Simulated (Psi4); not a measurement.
# B3LYP/6-31G(d) (Cartesian functions) run of Si2H4F2 (SMILES F[SiH2][SiH2]F)

Aim: the energy change on altering one bond length of Si2H4F2 at B3LYP/6-31G* (Cartesian functions), from 2 runs. 

The calculation is run with Psi4 1.11.

1 further run of the same task is left out (set aside as unsound or not needed).

## Step 1: Starting point

Si2H4F2 has 8 atoms, charge 0, and is taken as a singlet. As SMILES, `F[SiH2][SiH2]F`. Geometry: relaxed at PBE0-D4/def2-TZVP. This is one conformer, not always the lowest.

Bond lengths: F1–Si2 1.605 Å, Si2–Si3 2.350 Å, Si3–F4 1.605 Å, Si2–H5 1.485 Å, Si2–H6 1.487 Å, Si3–H7 1.487 Å, Si3–H8 1.485 Å. Some angles: F1–Si2–Si3 110.4°, Si2–Si3–F4 110.4°, F1–Si2–H5 108.0°, F1–Si2–H6 108.1°, Si3–Si2–H5 111.7°, Si3–Si2–H6 109.2°, Si2–Si3–H7 109.2°, Si2–Si3–H8 111.7°, F4–Si3–H7 108.1°, F4–Si3–H8 108.0°.

## Step 2: A single-point energy at B3LYP/6-31G(d) (Cartesian functions)

File f2h4si2_ase.py:

```python
import numpy as np
from ase.calculators.psi4 import Psi4
from ase import Atoms

atoms = Atoms(['F', 'Si', 'Si', 'F', 'H', 'H', 'H', 'H'], positions=[
    [-1.934800, 1.205800, -0.274500],
    [-0.357800, 1.128100, 0.012400],
    [0.358600, -1.109600, 0.044100],
    [0.281000, -1.742000, -1.428800],
    [0.340100, 1.914200, -1.037000],
    [-0.099800, 1.743700, 1.341600],
    [1.774800, -1.164000, 0.495400],
    [-0.477100, -1.941900, 0.946800],
])
calc = Psi4(atoms=atoms, method='b3lyp', basis='6-31G*', memory='2200MB', num_threads=1, charge=0, multiplicity=1, label='f2h4si2', reference='rks')
calc.psi4.set_options({'puream': False, 'e_convergence': 1e-09, 'd_convergence': 1e-08, 'scf_type': 'pk', 'dft_radial_points': 99, 'dft_spherical_points': 590})
atoms.calc = calc

print(f'energy: {atoms.get_potential_energy():.6f} eV')
```

On the command line:

```
$ python f2h4si2_ase.py
```

f2h4si2.dat:

```text
[...]
  Running in c1 symmetry.
[...]
  Nuclear repulsion =  221.605031983874795
[...]
  Multiplicity = 1
[...]
  Nalpha       = 25
  Nbeta        = 25
[...]
    Number of basis functions: 76
[...]
   @RKS iter   1:  -781.08536259771165   -5.45326e-01   6.54035e-03 ADIIS/DIIS
[...]
   @RKS iter  10:  -781.17332835138507   -3.86535e-12   8.90904e-09 DIIS
[...]
    Orbital Energies [Eh]
    ---------------------
    Doubly Occupied:
       1A    -66.169904     2A    -66.169861     3A    -24.690262
       4A    -24.690250     5A     -5.318958     6A     -5.318933
       7A     -3.679485     8A     -3.679427     9A     -3.676407
      10A     -3.676363    11A     -3.676327    12A     -3.675895
      13A     -1.180657    14A     -1.180033    15A     -0.582883
      16A     -0.538498    17A     -0.458004    18A     -0.450501
      19A     -0.445693    20A     -0.440492    21A     -0.438637
      22A     -0.415642    23A     -0.351437    24A     -0.347649
      25A     -0.294898
[...]
  @RKS Final Energy:  -781.17332835138507
   => Energetics <=
    Nuclear Repulsion Energy =            221.6050319838747953
    One-Electron Energy =               -1525.3728729294759887
    Two-Electron Energy =                 574.5394130827681920
    DFT Exchange-Correlation Energy =     -51.9449004885520438
    Empirical Dispersion Energy =           0.0000000000000000
    VV10 Nonlocal Energy =                  0.0000000000000000
    Total Energy =                       -781.1733283513850665
[...]
 Multipole Moments:
 ------------------------------------------------------------------------------------
     Multipole            Electronic (a.u.)      Nuclear  (a.u.)        Total (a.u.)
 ------------------------------------------------------------------------------------
 L = 1.  Multiply by 2.5417464519 to convert [e a0] to [Debye]
 Dipole X            :         -3.1087703            3.5828033            0.4740330
 Dipole Y            :         -1.0420761            1.2010570            0.1589809
 Dipole Z            :         -3.3059868            3.8103377            0.5043508
 Magnitude           :                                                    0.7101774
[...]
```

The script printed:

```text
energy: -21256.808990 eV
```

Run time: 11 s. Hardware: 1 thread of Intel Xeon Platinum 8488C (Sapphire Rapids), shared host; peak memory 1.1 GiB.

## Step 3: The distorted shape at the same level

File input.json:

```json
{
 "schema_name": "qcschema_input",
 "schema_version": 1,
 "molecule": {
  "schema_name": "qcschema_molecule",
  "schema_version": 2,
  "symbols": ["F", "Si", "Si", "F", "H", "H", "H", "H"],
  "geometry": [-3.41940273, 2.51450738, -0.77455716, -0.43930463, 2.36767566, -0.23239474, 0.91449516, -1.86096449, -0.17249042, 0.76785242, -3.05602729, -2.95586803, 0.87953523, 3.85318936, -2.21547333, 0.04824471, 3.53099106, 2.27942923, 3.5907253, -1.96376559, 0.68034298, -0.90158833, -3.66965916, 1.78919269],
  "molecular_charge": 0,
  "molecular_multiplicity": 1,
  "fix_symmetry": "c1",
  "fix_com": true,
  "fix_orientation": true
 },
 "driver": "energy",
 "model": {
  "method": "b3lyp",
  "basis": "6-31G*"
 },
 "keywords": {
  "reference": "rks",
  "puream": false,
  "e_convergence": 1e-09,
  "d_convergence": 1e-08,
  "scf_type": "pk",
  "dft_radial_points": 99,
  "dft_spherical_points": 590,
  "scf_properties": ["LOWDIN_CHARGES", "QUADRUPOLE", "MAYER_INDICES"]
 }
}
```

On the command line:

```
$ psi4 --qcschema input.json -n 1 --memory 2200MB
```

stdout:

```text
[...]
  Running in c1 symmetry.
[...]
  Nuclear repulsion =  220.650989466350893
[...]
  Multiplicity = 1
[...]
  Nalpha       = 25
  Nbeta        = 25
[...]
    Number of basis functions: 76
[...]
   @RKS iter   1:  -781.07313507318793   -5.84649e-01   6.55263e-03 ADIIS/DIIS
[...]
   @RKS iter  11:  -781.16160782493546   -9.09495e-13   1.96847e-09 DIIS
[...]
    Orbital Energies [Eh]
    ---------------------
    Doubly Occupied:
       1A    -66.183940     2A    -66.173599     3A    -24.695476
       4A    -24.692192     5A     -5.329622     6A     -5.322505
       7A     -3.690182     8A     -3.687448     9A     -3.686872
      10A     -3.682985    11A     -3.679893    12A     -3.679775
      13A     -1.184994    14A     -1.182139    15A     -0.582843
      16A     -0.538201    17A     -0.460397    18A     -0.449613
      19A     -0.448074    20A     -0.443545    21A     -0.438706
      22A     -0.415973    23A     -0.352451    24A     -0.337661
      25A     -0.295979
[...]
  @RKS Final Energy:  -781.16160782493546
   => Energetics <=
    Nuclear Repulsion Energy =            220.6509894663508931
    One-Electron Energy =               -1523.2940580245303863
    Two-Electron Energy =                 573.3852883286183442
    DFT Exchange-Correlation Energy =     -51.9038275953742740
    Empirical Dispersion Energy =           0.0000000000000000
    VV10 Nonlocal Energy =                  0.0000000000000000
    Total Energy =                       -781.1616078249354587
[...]
 Multipole Moments:
 ------------------------------------------------------------------------------------
     Multipole            Electronic (a.u.)      Nuclear  (a.u.)        Total (a.u.)
 ------------------------------------------------------------------------------------
 L = 1.  Multiply by 2.5417464519 to convert [e a0] to [Debye]
 Dipole X            :         14.1466040          -13.5943685            0.5522356
 Dipole Y            :         -3.7027038            3.9710329            0.2683290
 Dipole Z            :         37.1229045          -36.7087274            0.4141771
 Magnitude           :                                                    0.7406128
 L = 2.  Multiply by 1.3450342976 to convert [e a0^2] to [Debye ang]
 Quadrupole XX       :       -169.1858204          139.4293502          -29.7564703
 Quadrupole XY       :        138.3625561         -137.0733102            1.2892459
[...]
```

The result, in JSON:

```text
{
 "driver": "energy",
 "model": {
  "method": "b3lyp",
  "basis": "6-31G*"
 },
 "success": true,
 "return_result": -781.1616078249355,
 "properties": {
  "calcinfo_nbasis": 76,
  "calcinfo_nmo": 76,
  "calcinfo_nalpha": 25,
  "calcinfo_nbeta": 25,
  "calcinfo_natom": 8,
  "nuclear_repulsion_energy": 220.6509894663509,
  "return_energy": -781.1616078249355,
  "scf_one_electron_energy": -1523.2940580245304,
  "scf_two_electron_energy": 573.3852883286183,
  "scf_xc_energy": -51.903827595374274,
  "scf_dipole_moment": [0.5522355656535574, 0.2683290208841016, 0.41417714914497594],
  "scf_total_energy": -781.1616078249355,
  "scf_iterations": 11
 }
}
```

Run time: 11 s. Hardware: 1 thread of Intel Xeon Platinum 8488C (Sapphire Rapids), shared host; peak memory 1 GiB.

## Step 4: Results

Level: B3LYP/6-31G* (Cartesian functions).

| quantity | value |
| --- | --- |
| first shape: total energy | -781.17333 Eh |
| first shape: dipole moment | 1.81 D |
| first shape: HOMO energy | -8.02 eV |
| first shape: LUMO energy | -0.77 eV |
| first shape: HOMO–LUMO gap | 7.25 eV |
| distorted shape: total energy | -781.16161 Eh |
| distorted shape: dipole moment | 1.88 D |
| distorted shape: HOMO energy | -8.05 eV |
| distorted shape: LUMO energy | -0.85 eV |
| distorted shape: HOMO–LUMO gap | 7.21 eV |
| energy change with the Si3–H8 bond stretched from 1.485 to 1.708 Å | 0.319 eV |

**Reading.** With the Si3–H8 bond stretched from 1.485 to 1.708 Å the energy rises by 0.32 eV (30.8 kJ/mol). The first shape isn't relaxed at this level, so the change isn't measured from a minimum.
